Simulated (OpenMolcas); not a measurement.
**A workflow on C2H3Ge (SMILES [C]#[C][GeH3])**

We compute the energy (ROHF/ANO-RCC-MB), then a single-point energy (CASSCF(3,3)/ANO-RCC-VDZP), then the energy along one coordinate (CASPT2(3,3)/ANO-RCC-VDZP), then an energy scan (SC-NEVPT2(3,3)/ANO-RCC-VDZP), then the energy along one coordinate (MC-PDFT[tPBE](3,3)/ANO-RCC-VDZP) of C2H3Ge. 

Program for the calculation: OpenMolcas 26.06.

**1. The molecule**

The species is C2H3Ge (6 atoms), meant as a doublet with charge 0. SMILES: `[C]#[C][GeH3]`. The shape is that of a PBE0-D4/def2-TZVP optimisation.

Bond lengths: C1–C2 1.211 Å, C2–Ge3 1.905 Å, Ge3–H4 1.532 Å, Ge3–H5 1.532 Å, Ge3–H6 1.532 Å. Angles: C1–C2–Ge3 180.0°, C2–Ge3–H4 108.1°, C2–Ge3–H5 108.1°, C2–Ge3–H6 108.1°, H4–Ge3–H5 110.8°, H4–Ge3–H6 110.8°, H5–Ge3–H6 110.8°.

**2. A single-point energy at ROHF/ANO-RCC-MB (DKH2) (run 1)**

File geom.xyz:

```xyz
6

C      1.063000    -1.993700     1.127200
C      0.554800    -1.039400     0.581600
Ge    -0.244200     0.461100    -0.277700
H     -1.482100    -0.028100    -1.035900
H      0.783700     1.059700    -1.242900
H     -0.633000     1.476400     0.801400
```

File step1.input:

```
* C2H3Ge Hartree-Fock
&GATEWAY
COORD
geom.xyz
BASIS
ANO-RCC-MB
GROUP
NoSym
&SEWARD
&SCF
UHF
SPIN
2
PRORBITALS
0
&RASSCF
FILEORB
$Project.UnaOrb
SPIN
2
NACTEL
1 0 0
INACTIVE
23
RAS2
1
OUTORBITALS
Canonical
ORBLISTING
Nothing
```

Started as:

```console
$ export MOLCAS_MEM=1860
$ pymolcas step1.input > step1.log
```

What it wrote, shortened:

```text
--- Start Module: gateway ---
[...]
--- Stop Module: gateway /rc=_RC_ALL_IS_WELL_ ---
[...]
      Basis functions           31
[...]
--- Start Module: scf ---
[...]
       Convergence after  18 Iterations
[...]
::    Total SCF energy                              -2174.2582362116
[...]
      Total spin, S                                     0.6918228952
[...]
--- Stop Module: scf /rc=_RC_ALL_IS_WELL_ ---
[...]
--- Start Module: rasscf ---
[...]
      Number of active orbitals                  1
[...]
      Spin quantum number                      0.5
[...]
      Active orbitals                            1
[...]
      Number of CSFs                             1
[...]
      Number of root(s) required                 1
[...]
      Convergence after  9 iterations
[...]
      printout of CI-coefficients larger than  0.05 for root  1
      energy=   -2174.240781
      conf/sym  1     Coeff  Weight
             1  u   1.00000 1.00000
      Natural orbitals and occupation numbers for root  1
      sym 1:   1.000000
      ************************************************************************************************************************
      *                                                    Final results                                                     *
[...]
::    RASSCF root number  1 Total energy:  -2174.24078054
[...]
      Total electronic charge=   47.000000
      Total            charge=   -0.000000
[...]
      Dipole Moment (debye):
      Origin of the operator (angstrom)=    0.0002    0.0021   -0.0150
                   X= -3.6963E-01               Y=  6.9398E-01               Z= -3.9781E-01           Total=  8.8119E-01
      Quadrupole Moment (debye*angstrom):
[...]
--- Stop Module: rasscf /rc=_RC_ALL_IS_WELL_ ---
[...]
```

Run time: 5.1 s. Hardware: 1 thread of Arm Neoverse V1, shared host; peak memory 0.41 GiB.

**3. The energy at CASSCF(3,3)/ANO-RCC-VDZP (DKH2) (run 2)**

geom.xyz is that of step 2.

File step2.inp:

```
* C2H3Ge CASSCF
&GATEWAY
COORD=geom.xyz
BASIS=ANO-RCC-MB
GROUP=NoSym
&SEWARD
&RASSCF
FILEORB=$CurrDir/step1.RasOrb
ALTER=2
1 19 23
1 25 27
SPIN=2
NACTEL=3 0 0
INACTIVE=22
RAS2=3
ORBLISTING=Nothing
>>> COPY $Project.RunFile RUNFIL1
>>> COPY $Project.RasOrb INPORB
&GATEWAY
COORD=geom.xyz
BASIS=ANO-RCC-VDZP
GROUP=NoSym
&SEWARD
>>> COPY $Project.RunFile RUNFIL2
&EXPBAS
&RASSCF
FILEORB=$Project.ExpOrb
SPIN=2
NACTEL=3 0 0
INACTIVE=22
RAS2=3
ORBLISTING=Nothing
```

Started as:

```console
$ export MOLCAS_MEM=1860
$ pymolcas step2.inp > step2.log
```

What it wrote, shortened:

```text
--- Start Module: gateway ---
[...]
      Basis functions           31
[...]
      Number of active orbitals                  3
[...]
      Spin quantum number                      0.5
[...]
      Active orbitals                            3
[...]
      Number of CSFs                             8
[...]
      Number of root(s) required                 1
[...]
      Convergence after 10 iterations
[...]
      printout of CI-coefficients larger than  0.05 for root  1
      energy=   -2174.251488
      conf/sym  111     Coeff  Weight
             1  2u0   0.99561 0.99123
             8  0u2   0.09225 0.00851
      Natural orbitals and occupation numbers for root  1
      sym 1:   1.982720   0.999785   0.017494
      ************************************************************************************************************************
      *                                                    Final results                                                     *
[...]
::    RASSCF root number  1 Total energy:  -2174.25148763
[...]
      Basis functions           70
[...]
      Convergence after 12 iterations
[...]
::    RASSCF root number  1 Total energy:  -2174.39192588
[...]
      Total electronic charge=   47.000000
      Total            charge=   -0.000000
[...]
```

It took 14 s on 1 thread of Arm Neoverse V1, shared host; peak memory 0.46 GiB.

**4. An energy scan at CASPT2(3,3)/ANO-RCC-VDZP (DKH2, ipea shift 0.25 Eh, pt2 variant SS) (run 3)**

File step3.inp:

```
* C2H3Ge CASPT2
>>> COPY $CurrDir/step2.RasOrb $Project.RasOrb
>>> ForEach K in (1, 2, 3, 4, 5, 6, 7, 8, 9)
&GATEWAY
COORD=$CurrDir/point$K.xyz
BASIS=ANO-RCC-VDZP
GROUP=NoSym
&SEWARD
&RASSCF
FILEORB=$Project.RasOrb
SPIN=2
NACTEL=3 0 0
INACTIVE=22
RAS2=3
ORBLISTING=Nothing
&CASPT2
IMAGINARY=0.2
FROZEN=11
>>> EndDo
```

Started as:

```console
$ export MOLCAS_MEM=1860
$ pymolcas step3.inp > step3.log
```

What it wrote:

```text
--- Start Module: gateway ---

                                              &GATEWAY

                       available to each process: 1.9 GB of memory, 1 thread

++    Symmetry information:
      ---------------------

                    Character Table for C1

                             E
                    a        1  x, y, xy, Rz, z, xz, Ry, yz, Rx, I
--

++    Basis set information:
      ----------------------

      Basis set label: C.ANO-RCC...3S2P1D.

      Electronic valence basis set:
      ------------------
      Associated Effective Charge   6.000000 au
      Associated Actual Charge      6.000000 au
      Nuclear Model: Point charge

      Shell  nPrim  nBasis  Cartesian Spherical Contaminant
         s      14       3        X
         p       9       2        X
         d       4       1                 X

      Basis set label: GE.ANO-RCC...5S4P2D.

      Electronic valence basis set:
      ------------------
      Associated Effective Charge  32.000000 au
      Associated Actual Charge     32.000000 au
      Nuclear Model: Point charge

      Shell  nPrim  nBasis  Cartesian Spherical Contaminant
         s      20       5        X
         p      17       4        X
         d      11       2                 X

      Basis set label: H.ANO-RCC...2S1P.

      Electronic valence basis set:
      ------------------
      Associated Effective Charge   1.000000 au
      Associated Actual Charge      1.000000 au
      Nuclear Model: Point charge

      Shell  nPrim  nBasis  Cartesian Spherical Contaminant
         s       8       2        X
         p       4       1        X
--

++    Molecular structure info:
      -------------------------

                    ************************************************
                    **** Cartesian Coordinates / bohr, angstrom ****
                    ************************************************

     Center  Label                x              y              z                     x              y              z
        1      C1               1.857529      -3.483504       1.967435              0.982962      -1.843391       1.041122
        2      C2               0.897170      -1.680138       0.936401              0.474762      -0.889091       0.495522
        3      GE3             -0.461471       0.871353      -0.524777             -0.244200       0.461100      -0.277700
        4      H4              -2.800763      -0.053101      -1.957567             -1.482100      -0.028100      -1.035900
        5      H5               1.480978       2.002543      -2.348741              0.783700       1.059700      -1.242900
        6      H6              -1.196197       2.789992       1.514427             -0.633000       1.476400       0.801400

                    ***************************************
                    *    InterNuclear Distances / bohr    *
                    ***************************************

               1 C1            2 C2            3 GE3           4 H4            5 H5            6 H6
    1 C1       0.000000
    2 C2       2.288547        0.000000
    3 GE3      5.527537        3.238990        0.000000
    4 H4       6.990922        4.969609        2.894787        0.000000
    5 H5       6.990556        4.969419        2.894744        4.765711        0.000000
    6 H6       6.991939        4.969745        2.894710        4.765769        4.765648        0.000000

                    *******************************************
                    *    InterNuclear Distances / angstrom    *
                    *******************************************

               1 C1            2 C2            3 GE3           4 H4            5 H5            6 H6
    1 C1       0.000000
    2 C2       1.211047        0.000000
    3 GE3      2.925046        1.714000        0.000000
    4 H4       3.699437        2.629804        1.531855        0.000000
    5 H5       3.699243        2.629703        1.531833        2.521906        0.000000
    6 H6       3.699975        2.629876        1.531815        2.521936        2.521872        0.000000

                    **************************************
                    *    Valence Bond Angles / degree    *
                    **************************************
                          Atom centers                 Phi
                      4 H4       3 GE3      5 H5       110.80
                      4 H4       3 GE3      6 H6       110.81
                      5 H5       3 GE3      6 H6       110.80
--

            Nuclear Potential Energy            149.73316155 au

--- Stop Module: gateway /rc=_RC_ALL_IS_WELL_ ---

--- Start Module: seward ---

                                              &SEWARD

                       available to each process: 1.9 GB of memory, 1 thread

               SEWARD will generate:
                  Multipole Moment integrals up to order  2
                  Kinetic Energy integrals
                  Nuclear Attraction integrals (point charge)
                  One-Electron Hamiltonian integrals
[... 126 lines left out ...]
      Convergence after 11 iterations
[... 12 lines left out ...]
      conf/sym  111     Coeff  Weight
[... 14 lines left out ...]
      RASSCF energy for state  1                  -2174.36946148
[... 42 lines left out ...]
      Dipole Moment (debye):
[... 129 lines left out ...]
      Imaginary shift                            0.20
[... 51 lines left out ...]
      Total energy:           -2174.8841510672
[... 269 lines left out ...]
                                         RASSCF iterations: Energy and convergence statistics
[... 22 lines left out ...]
      energy=   -2174.391930
[... 11 lines left out ...]
++    Final optimization conditions:
[... 17 lines left out ...]
      Von Neumann Entropy (Root   1) =  0.56330
[... 116 lines left out ...]
 ###    WARNING: User changed nr of frozen orbitals.                         ###
[... 89 lines left out ...]
      Reference energy:       -2174.3919296145
[... 205 lines left out ...]
      Nuclear repulsion energy =  134.32732212
[... 89 lines left out ...]
      printout of CI-coefficients larger than  0.05 for root  1
[... 9 lines left out ...]
      *                                                    Final results                                                     *
[... 19 lines left out ...]
::    RASSCF root number  1 Total energy:  -2174.38493552
[... 105 lines left out ...]
      Spin density orbitals for root   1 are written to the SPDORB.1 file
[... 98 lines left out ...]
  FINAL CASPT2 RESULT:
[... 30 lines left out ...]
::    CASPT2 Root  1     Total energy:  -2174.88943453
[... 263 lines left out ...]
      Note: transformation to natural orbitals
[... 8 lines left out ...]
      Natural orbitals and occupation numbers for root  1
[... 20 lines left out ...]
      Final state energy(ies):
[... 107 lines left out ...]
      Natural orbitals for root   1 are written to the RASORB.1 file
[... 72 lines left out ...]
 Compute H0 matrices for state    1
[... 34 lines left out ...]
      Reference weight:           0.85685
[... 278 lines left out ...]
      Convergence after 10 iterations
[... 12 lines left out ...]
      conf/sym  111     Coeff  Weight
[... 14 lines left out ...]
      RASSCF energy for state  1                  -2174.30817797
[... 42 lines left out ...]
      Dipole Moment (debye):
[... 130 lines left out ...]
      Imaginary shift                            0.20
[... 50 lines left out ...]
      Total energy:           -2174.8068720931
[... 269 lines left out ...]
                                         RASSCF iterations: Energy and convergence statistics
[... 22 lines left out ...]
      energy=   -2174.263856
[... 14 lines left out ...]
++    Final optimization conditions:
[... 17 lines left out ...]
      Von Neumann Entropy (Root   1) =  0.99926
[... 118 lines left out ...]
 ###    WARNING: User changed nr of frozen orbitals.                         ###
[... 87 lines left out ...]
      Reference energy:       -2174.2638558229
[... 205 lines left out ...]
      Nuclear repulsion energy =  100.20529686
[... 89 lines left out ...]
      printout of CI-coefficients larger than  0.05 for root  1
[... 14 lines left out ...]
      *                                                    Final results                                                     *
[... 19 lines left out ...]
::    RASSCF root number  1 Total energy:  -2174.24480687
[... 107 lines left out ...]
      Spin density orbitals for root   1 are written to the SPDORB.1 file
[... 96 lines left out ...]
  FINAL CASPT2 RESULT:
[... 30 lines left out ...]
::    CASPT2 Root  1     Total energy:  -2174.74448383
[... 263 lines left out ...]
      Note: transformation to natural orbitals
[... 8 lines left out ...]
      Natural orbitals and occupation numbers for root  1
[... 20 lines left out ...]
      Final state energy(ies):
[... 109 lines left out ...]
      Natural orbitals for root   1 are written to the RASORB.1 file
[... 72 lines left out ...]
 Compute H0 matrices for state    1
[... 32 lines left out ...]
      Reference weight:           0.84875
[... 280 lines left out ...]
      Convergence after  7 iterations
[... 12 lines left out ...]
      conf/sym  111     Coeff  Weight
[... 14 lines left out ...]
      RASSCF energy for state  1                  -2174.24395996
[... 42 lines left out ...]
      Dipole Moment (debye):
[... 58 lines left out ...]
      NBO located      1.002 non-bonded electrons on atom GE3
      NBO located      0.998 non-bonded electrons on atom GE3
      NBO located      0.998 non-bonded electrons on atom GE3
      NBO located      0.999 non-bonded electrons on atom GE3
      NBO located      0.999 non-bonded electrons on atom GE3
      NBO located      1.000 non-bonded electrons on atom GE3
      NBO located      1.000 non-bonded electrons on atom GE3
      NBO located      1.000 non-bonded electrons on atom GE3
      NBO located      1.000 non-bonded electrons on atom GE3
      NBO located      1.000 non-bonded electrons on atom GE3
      NBO located      1.000 non-bonded electrons on atom GE3
      NBO located      1.000 non-bonded electrons on atom GE3
      The remaining    6.214 electrons are to be considered as diffuse
--

--

      Average orbitals are written to the RASORB file
      Natural orbitals for root   1 are written to the RASORB.1 file
      Spin density orbitals for root   1 are written to the SPDORB.1 file

--- Stop Module: rasscf /rc=_RC_ALL_IS_WELL_ ---
--- Module rasscf spent 2 seconds ---

--- Start Module: caspt2 ---

                                              &CASPT2

                       available to each process: 1.9 GB of memory, 1 thread

 ###############################################################################
 ###    WARNING: User changed nr of frozen orbitals.                         ###
 ###############################################################################

++    Wave function specifications:
      -----------------------------

      Number of closed shell electrons          22
      Number of electrons in active shells       3
      Max number of holes in RAS1 space          0
      Max number of electrons in RAS3 space      0
      Number of inactive orbitals               11
      Number of active orbitals                  3
      Number of secondary orbitals              45
      Spin quantum number                      0.5
      State symmetry                             1
      Number of CSFs                             8
      Number of CASSCF root(s) available         1
      CASPT2 state passed to geometry opt.       1
      A file JOBMIX will be created
      This is a CASSCF or RASSCF reference function
--

++    Orbital specifications:
      -----------------------

      Symmetry species                           1
                                                 a
      Frozen orbitals                           11
      Inactive orbitals                         11
      Active orbitals                            3
      Secondary orbitals                        45
      Deleted orbitals                           0
      Number of basis functions                 70
--

++    CASPT2 specifications:
      ----------------------

      Type of calculation                        SS-CASPT2
      Fock operator                              state-specific
      IPEA shift                                 0.25
      Real shift                                 0.00
      Imaginary shift                            0.20
      The input orbitals will be transformed to quasi-canonical
--

--------------------------------------------------------------------------------
 Estimated memory requirements:
  POLY3 :                   250248
  RHS:                      325278
  SIGMA :                   386620
  PRPCTL:                        0
 Available workspace:    232487588

++ CASPT2 computation for group   1

********************************************************************************
 Multi-State initialization phase begins for group   1
--------------------------------------------------------------------------------
********************************************************************************
 Compute H0 matrices for state    1
--------------------------------------------------------------------------------
--------------------------------------------------------------------------------
 H0 matrices have been computed.

********************************************************************************
  CASPT2 EQUATION SOLUTION
--------------------------------------------------------------------------------

  Total nr of CASPT2 parameters:
   Before reduction:      226083
   After  reduction:      220782

 Variance of |WF0>:       2.2583921727

 The contributions to the second order correlation energy in atomic units.
-----------------------------------------------------------------------------------------------------------------------------
  IT.      VJTU        VJTI        ATVX        AIVX        VJAI        BVAT        BJAT        BJAI        TOTAL       RNORM
-----------------------------------------------------------------------------------------------------------------------------
   1    -0.000003   -0.000337   -0.000006   -0.032196   -0.016466   -0.003935   -0.059675   -0.379540   -0.492158    0.002077
   2    -0.000003   -0.000341   -0.000007   -0.032487   -0.016494   -0.003939   -0.059700   -0.379564   -0.492534    0.000131
   3    -0.000003   -0.000341   -0.000007   -0.032489   -0.016493   -0.003939   -0.059699   -0.379562   -0.492532    0.000013
   4    -0.000003   -0.000341   -0.000007   -0.032488   -0.016493   -0.003939   -0.059699   -0.379562   -0.492531    0.000003
-----------------------------------------------------------------------------------------------------------------------------

  FINAL CASPT2 RESULT:

      Reference energy:       -2174.2439599631
      E2 (Non-variational):      -0.4925308293
      Shift correction:          -0.0038569361
      E2 (Variational):          -0.4963877654
      Total energy:           -2174.7403477285
      Residual norm:              0.0000002788
      Reference weight:           0.84977

      Contributions to the CASPT2 correlation energy
      Active & Virtual Only:         -0.0039451801
      One Inactive Excited:          -0.0921896405
      Two Inactive Excited:          -0.3963960087

++ Denominators, etc.
--------------------------------------------------------------------------------------------------------------
 Report on small energy denominators, large coefficients, and large energy contributions.
CASE  SYMM ACTIVE-MIX  NON-ACTIVE INDICES          DENOMINATOR     RHS VALUE       COEFFICIENT     CONTRIBUTION
VJTU     1  Mu1.0001  In1.019                       0.26994162     -0.00000000      0.00000001     -0.00000000
VJTU     1  Mu1.0001  In1.020                       0.26993471     -0.00000000      0.00000001     -0.00000000
VJTU     1  Mu1.0001  In1.021                       0.23784846      0.00000004     -0.00000008     -0.00000000
[... 43 lines of this table left out ...]
BJAIM    1  Se1.048 In1.021 Se1.048 In1.022         2.86768999     -0.12514509      0.04342845     -0.00543486
--

   (Skipping property calculation,
    use PROP keyword to activate)
--

  Total CASPT2 energies:
::    CASPT2 Root  1     Total energy:  -2174.74034773

  A NEW JOBIPH FILE NAMED 'JOBMIX' IS PREPARED.
********************************************************************************
--- Stop Module: caspt2 /rc=_RC_ALL_IS_WELL_ ---

>>> END FOREACH

.##################.
.# Happy landing! #.
.##################.

    Timing: Wall=90.44 User=79.07 System=11.25
```

It took 91 s on 1 thread of Arm Neoverse V1, shared host; peak memory 0.46 GiB.

The scan, from its lowest point:

```csv
Ge3–C2 (Å),energy (kJ/mol)
1.714,42.8
1.905,0.0
2.095,28.9
2.381,119.1
2.762,245.7
3.238,361.9
3.810,409.5
4.572,417.2
5.714,420.3
```

(Part 1 of 3 ends here.)
